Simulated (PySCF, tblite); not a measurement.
# C5H6FGaS2: geometry, infrared bands and NMR shifts

What infrared bands and NMR shifts should C5H6FGaS2 (`CSc1s[c]([GaH2])cc1F`) show?

The runs use tblite 0.8.0 and PySCF 2.14.0, with density-fitted response routines of our own; the level of theory stands in each step. All values are computed, except where a source is named. Atoms count from 0, in the outputs and in this text.

### 1 Starting geometry

15 atoms, charge 0, multiplicity 1; geometry from: force field or distance geometry start.

Bonds of the start (Å): C0–S1 1.80, S1–C2 1.79, C2–S3 1.77, S3–C4 1.74, C4–Ga5 2.16, C4–C6 1.36, C6–C7 1.35, C7–F8 1.39, C7–C2 1.34, C0–H9 1.12, C0–H10 1.12, C0–H11 1.12, Ga5–H12 1.67, Ga5–H13 1.43, C6–H14 1.10.

### 2 Geometry optimisation with GFN2-xTB

What the job is given:

```
{"job": {"kind": "relax", "xc": "GFN2-xTB", "basis": "xTB"}, "charge": 0, "multiplicity": 1}
C     -3.415100     0.597700    -0.595300
S     -2.573400    -0.929800    -0.144800
C     -0.818900    -0.579800    -0.143400
S     -0.060200     0.971500    -0.536100
C      1.538700     0.327000    -0.268700
Ga     3.471300     1.281000    -0.442500
C      1.424100    -0.984200     0.072200
C      0.157500    -1.453000     0.145400
F     -0.113200    -2.773900     0.486000
H     -4.530700     0.518200    -0.542600
H     -3.107700     0.824000    -1.643300
H     -3.037400     1.379100     0.119600
H      4.301400     1.825500     0.902900
H      4.447100     0.598400    -1.225800
H      2.312100    -1.593600     0.289000
```

Launch:

```bash
$ OMP_NUM_THREADS=1 python probes_run.py task.json out
```

This one command runs all jobs of the session in turn.

The log of the run:

```text
step      E/eV     max force
  0    -709.80899    3.427
  1    -710.17817    1.659
  2    -710.29782    1.113
  3    -710.37717    0.816
  4    -710.42611    0.817
  5    -710.47413    0.865
  6    -710.51399    0.756
  7    -710.55171    0.386
  8    -710.56935    0.341
  9    -710.57607    0.221
 10    -710.58080    0.196
 11    -710.58453    0.167
 12    -710.58835    0.180
 13    -710.59187    0.158
 14    -710.59578    0.194
 15    -710.60036    0.205
 16    -710.60488    0.160
 17    -710.60806    0.121
 18    -710.61003    0.106
 19    -710.61174    0.131
 20    -710.61414    0.145
 21    -710.61781    0.189
 22    -710.62310    0.211
 23    -710.63006    0.211
 24    -710.63857    0.262
 25    -710.64840    0.314
 26    -710.65854    0.274
 27    -710.66750    0.211
 28    -710.67357    0.190
 29    -710.67812    0.187
 30    -710.68313    0.204
 31    -710.68873    0.251
 32    -710.69353    0.195
 33    -710.69631    0.089
 34    -710.69759    0.087
 35    -710.69856    0.090
 36    -710.70008    0.114
 37    -710.70245    0.153
 38    -710.70577    0.186
 39    -710.70936    0.174
 40    -710.71284    0.134
 41    -710.71564    0.121
 42    -710.71660    0.141
 43    -710.71861    0.104
 44    -710.71993    0.102
 45    -710.72163    0.103
 46    -710.72313    0.117
 47    -710.72501    0.109
 48    -710.72689    0.103
 49    -710.72880    0.090
 50    -710.73068    0.098
 51    -710.73232    0.078
 52    -710.73351    0.065
 53    -710.73435    0.097
 54    -710.73530    0.113
 55    -710.73646    0.088
 56    -710.73756    0.057
 57    -710.73827    0.053
 58    -710.73897    0.067
 59    -710.73972    0.073
 60    -710.74056    0.080
 61    -710.74153    0.092
 62    -710.74281    0.093
 63    -710.74429    0.126
 64    -710.74559    0.132
 65    -710.74692    0.130
 66    -710.74837    0.113
 67    -710.75123    0.111
 68    -710.75389    0.123
 69    -710.75683    0.128
 70    -710.75813    0.125
 71    -710.76000    0.118
 72    -710.76170    0.080
 73    -710.76323    0.075
 74    -710.76389    0.054
 75    -710.76448    0.050
 76    -710.76512    0.061
 77    -710.76598    0.074
 78    -710.76672    0.074
 79    -710.76768    0.072
 80    -710.76892    0.078
 81    -710.77128    0.112
 82    -710.77356    0.103
 83    -710.77546    0.076
 84    -710.77646    0.083
 85    -710.77718    0.100
 86    -710.77817    0.082
 87    -710.77953    0.055
 88    -710.78004    0.037
 89    -710.78033    0.035
 90    -710.78051    0.032
 91    -710.78077    0.041
 92    -710.78105    0.049
 93    -710.78132    0.044
 94    -710.78155    0.035
 95    -710.78178    0.036
 96    -710.78204    0.044
 97    -710.78234    0.045
 98    -710.78267    0.039
 99    -710.78294    0.039
100    -710.78317    0.032
101    -710.78339    0.028
102    -710.78358    0.027
103    -710.78372    0.029
104    -710.78383    0.029
105    -710.78394    0.028
106    -710.78405    0.024
107    -710.78420    0.023
108    -710.78440    0.034
109    -710.78463    0.040
110    -710.78490    0.037
111    -710.78519    0.029
112    -710.78543    0.026
113    -710.78559    0.021
114    -710.78567    0.018
115    -710.78571    0.013
116    -710.78574    0.012
117    -710.78577    0.013
118    -710.78580    0.013
119    -710.78582    0.009
```

The steps of the relaxation: (not every step is listed)

```csv
step,energy from step 0 (eV),largest force (eV/Å)
0,0.0000,3.4274
1,-0.3692,1.6586
2,-0.4888,1.1127
3,-0.5682,0.8156
4,-0.6171,0.8167
5,-0.6651,0.8655
6,-0.7050,0.7561
7,-0.7427,0.3858
8,-0.7604,0.3411
18,-0.8010,0.1064
28,-0.8646,0.1902
38,-0.8968,0.1860
48,-0.9179,0.1029
58,-0.9300,0.0665
68,-0.9449,0.1231
78,-0.9577,0.0743
88,-0.9710,0.0366
98,-0.9737,0.0387
108,-0.9754,0.0336
114,-0.9767,0.0175
115,-0.9767,0.0135
116,-0.9768,0.0115
117,-0.9768,0.0132
118,-0.9768,0.0132
119,-0.9768,0.0095
```

Distances of close pairs at the start and the end, largest changes first:

```csv
bond,before (Å),after (Å),change (Å)
C4–Ga5,2.162,1.984,-0.178
Ga5–H13,1.425,1.566,+0.140
Ga5–H12,1.672,1.568,-0.104
C6–C7,1.353,1.405,+0.053
C7–F8,1.391,1.344,-0.047
S1–C2,1.789,1.745,-0.044
C2–S3,1.771,1.732,-0.039
C0–H11,1.124,1.086,-0.038
```

The next job starts from the end point, and lists it.

### 3 Infrared spectrum with GFN2-xTB

What the job is given:

```
{"job": {"kind": "ir", "xc": "GFN2-xTB", "basis": "xTB"}, "charge": 0, "multiplicity": 1}
C     -3.040892     0.817160    -0.481438
S     -2.547267    -0.886794    -0.103376
C     -0.810090    -0.721225    -0.114295
S      0.025078     0.777018    -0.357255
C      1.591247     0.019720    -0.203783
Ga     3.161689     1.223110    -0.348831
C      1.442895    -1.322713     0.026383
C      0.099291    -1.731847     0.074791
F     -0.261245    -3.008630     0.288923
H     -4.125993     0.826037    -0.484857
H     -2.657764     1.098284    -1.457959
H     -2.660722     1.485504     0.285553
H      2.880776     2.753189    -0.544748
H      4.628337     0.681346    -0.264605
H      2.270244    -2.002169     0.157931
```

The log of the run:

```text
mode    cm-1     km/mol
  1      39.3      0.91
  2      41.4      2.71
  3      56.8      0.57
  4     121.6      0.02
  5     145.8      0.51
  6     155.9      0.35
  7     182.8      0.25
  8     226.9      8.85
  9     237.5     14.15
 10     289.3      4.60
 11     352.0     22.28
 12     393.8     68.27
 13     402.3     45.04
 14     429.2    145.42
 15     469.9     28.25
 16     553.4      0.63
 17     582.9      9.77
 18     658.1     75.44
 19     676.7    395.40
 20     733.5      5.05
 21     806.7     11.21
 22     853.4     68.48
 23     934.9     26.72
 24     943.4      0.71
 25     980.4     10.36
 26    1029.4     28.35
 27    1114.4      2.69
 28    1317.2      0.44
 29    1364.9     80.61
 30    1407.7    131.10
 31    1436.5     23.22
 32    1438.5     12.55
 33    1531.8     82.73
 34    1617.8    239.16
 35    1667.3    687.63
 36    3032.0      2.28
 37    3036.6      3.80
 38    3063.5      1.65
 39    3090.3      4.19
```

Which atoms move in the most intense modes:

```csv
cm⁻¹,km/mol,atoms
429,145.4,"H12 29 %, H13 27 %, C4 22 %"
658,75.4,"C6 30 %, S3 27 %, C4 18 %"
677,395.4,"H12 43 %, H13 42 %"
1365,80.6,"C7 60 %, C6 23 %"
1408,131.1,"C6 34 %, C4 29 %, C7 19 %, C2 15 %"
1532,82.7,"C7 39 %, C2 25 %, C6 19 %, C4 11 %"
1618,239.2,"H12 58 %, H13 40 %"
1667,687.6,"H13 57 %, H12 40 %"
```

### 4 Nuclear shieldings: PBE0/pcSseg-1

Settings changed since step 3:

```diff
@@ -1,2 +1,2 @@
-{"job": {"kind": "ir", "xc": "GFN2-xTB", "basis": "xTB"}, "charge": 0, "multiplicity": 1}
+{"job": {"kind": "nmr", "xc": "PBE0", "basis": "pcSseg-1"}, "charge": 0, "multiplicity": 1}
 C     -3.040892     0.817160    -0.481438
```

Level: GIAO PBE0/pcSseg-1 NMR shielding, non-relativistic, gas phase.

The log of the run:

```text
coarse grid: 66080 points
cycle   1  E = -3013.9573330150  dE =  8.699e-01  |g| = 1.044e+00  |ddm| = 4.191e+00
cycle   2  E = -3013.8826848681  dE =  7.465e-02  |g| = 1.253e+00  |ddm| = 1.376e+00
cycle   3  E = -3014.0544664853  dE = -1.718e-01  |g| = 1.517e-01  |ddm| = 9.125e-01
cycle   4  E = -3014.0573383636  dE = -2.872e-03  |g| = 1.049e-01  |ddm| = 2.393e-01
cycle   5  E = -3014.0600404914  dE = -2.702e-03  |g| = 1.434e-02  |ddm| = 1.109e-01
cycle   6  E = -3014.0600789304  dE = -3.844e-05  |g| = 6.280e-03  |ddm| = 2.126e-02
cycle   7  E = -3014.0600871184  dE = -8.188e-06  |g| = 1.476e-03  |ddm| = 8.676e-03
final grid: 136664 points
cycle   8  E = -3014.0601354931  dE =  1.217e-06  |g| = 2.592e-03  |ddm| = 5.136e-03
cycle   9  E = -3014.0601308828  dE =  4.610e-06  |g| = 4.838e-03  |ddm| = 8.732e-03
cycle  10  E = -3014.0601373152  dE = -6.432e-06  |g| = 2.086e-04  |ddm| = 5.714e-03
cycle  11  E = -3014.0601373248  dE = -9.531e-09  |g| = 7.046e-05  |ddm| = 2.777e-04
cycle  12  E = -3014.0601373261  dE = -1.336e-09  |g| = 1.205e-05  |ddm| = 7.911e-05
cycle  13  E = -3014.0601373261  dE = -3.183e-11  |g| = 2.485e-06  |ddm| = 1.306e-05
converged SCF energy = -3014.0601373261

GIAO shielding tensors (ppm)
atom      isotropic    diamagn.    paramagn.     s11        s22        s33       span
  0 C      165.145     252.501     -87.356    150.432    161.455    183.547     33.115
  1 S      486.492    1054.794    -568.302    276.807    474.457    708.211    431.404
  2 C       42.593     269.491    -226.898     -6.277     15.314    118.743    125.020
  3 S      264.450    1059.889    -795.438     93.135    323.177    377.039    283.904
  4 C       35.562     264.137    -228.575    -52.749     -3.395    162.829    215.578
  5 Ga    1248.912    2635.899   -1386.986   1073.362   1263.933   1409.442    336.080
  6 C       52.317     255.847    -203.530    -19.291     37.663    138.579    157.869
  7 C       24.821     249.012    -224.191    -30.708     41.426     63.745     94.453
  8 F      316.328     472.270    -155.942    219.990    306.901    422.092    202.102
  9 H       29.249      27.416       1.833     23.702     26.209     37.837     14.135
 10 H       29.124      30.721      -1.597     24.500     27.256     35.615     11.116
 11 H       29.098      31.252      -2.155     24.239     27.659     35.395     11.157
 12 H       25.459      27.058      -1.599     20.016     21.729     34.632     14.616
 13 H       25.320      26.713      -1.393     20.277     20.355     35.329     15.053
 14 H       24.119      30.787      -6.668     20.187     24.833     27.336      7.149
```

Run time: 97 s. Hardware: 1 thread of Arm Neoverse N1, shared host; peak memory 1.1 GiB.

Shifts follow as δ = σ(reference) − σ, with reference shieldings (ppm) from runs at the same level and on the same kind of geometry: 1H TMS 31.72, 13C TMS 186.9, 19F CFCl3 170.9, 33S CS2 504. The references are single molecules in the gas phase, so shifts against H2O, NH3, PH3, H3PO4 or CFCl3 are not on the usual liquid scales and can be off by tens of ppm. Atoms listed in one row are averaged.

```csv
atoms,environment,σ (ppm),δ (ppm)
C7,aromatic carbon bearing fluorine,24.8,162.1
C4,substituted aromatic carbon next to the ring sulfur,35.6,151.4
C2,aromatic carbon bearing sulfur,42.6,144.3
C6,aromatic CH,52.3,134.6
C0,methyl carbon bonded to S,165.1,21.8
H14,hydrogen on an aromatic CH,24.12,7.60
"H12, H13",hydrogen on a Ga bonded to C,25.39,6.33
"H9, H10, H11",hydrogen on a methyl carbon bonded to S,29.16,2.56
S3,aromatic ring sulfur,264,239
S1,sulfide sulfur,486,17
Ga5,"Ga bonded to C, 2 H",1249,–
F8,aryl fluorine,316.3,-145.4
```

The run also stored atomic charges by several schemes (e):

```csv
atoms,Mulliken,IAO,Hirshfeld,ESP fit
C0,-0.40,-0.51,-0.12,-0.42
S1,0.16,0.21,0.04,-0.06
C2,-0.57,-0.32,-0.07,-0.10
S3,0.33,0.34,0.10,0.01
C4,-0.67,-0.43,-0.17,-0.25
Ga5,0.63,0.50,0.40,0.70
C6,-0.03,-0.18,-0.08,-0.33
C7,0.42,0.24,0.05,0.33
F8,-0.27,-0.26,-0.08,-0.17
```

Mayer bond orders: C0–S1 1.00, S1–C2 1.03, C2–S3 1.11, S3–C4 1.12, C4–Ga5 0.73, C4–C6 1.52, C6–C7 1.33, C7–F8 0.97, C7–C2 1.43.

Ring of atoms C2, S3, C4, C6, C7: NICS(0) -13.1, NICS(1) -10.7, NICS(1)zz -23.1 ppm (means of both faces).

### 5 Summary of results

| quantity | value |
| --- | --- |
| strongest single infrared mode (GFN2-xTB) | 1667 cm⁻¹, 688 km/mol |
| zero-point energy (GFN2-xTB) | 53.5 kcal/mol |
| 13C shifts against TMS (PBE0/pcSseg-1) | 162.1, 151.4, 144.3, 134.6, 21.8 ppm |
| 1H shifts against TMS (PBE0/pcSseg-1, means over atoms taken as alike) | 7.60, 6.33, 2.56 ppm |
| 33S shifts against CS2 (PBE0/pcSseg-1) | 239, 17 ppm |
| 19F shifts against CFCl3 (PBE0/pcSseg-1) | -145.4 ppm |
| shieldings of Ga (PBE0/pcSseg-1) | Ga5 1248.9 ppm |

Relaxing lowered the energy by 0.977 eV in 119 steps; the close pair that moved most is C4–Ga5, from 2.162 to 1.984 Å. All 39 modes are real, so the xTB geometry is a minimum. The strongest single mode, at 1667 cm⁻¹, moves mainly H13 and H12. Unscaled tight-binding wavenumbers are off by several per cent, some by more. Its intensities can rank the bands wrongly. At PBE0/pcSseg-1: The largest span, 431 ppm, is at S1, where the paramagnetic term is -568 ppm. NICS(1)zz of -23 ppm above the planar ring from C2 marks a diatropic (aromatic) ring current. Spin-orbit coupling is left out, which matters for shieldings and couplings at and beside the heavy atoms.
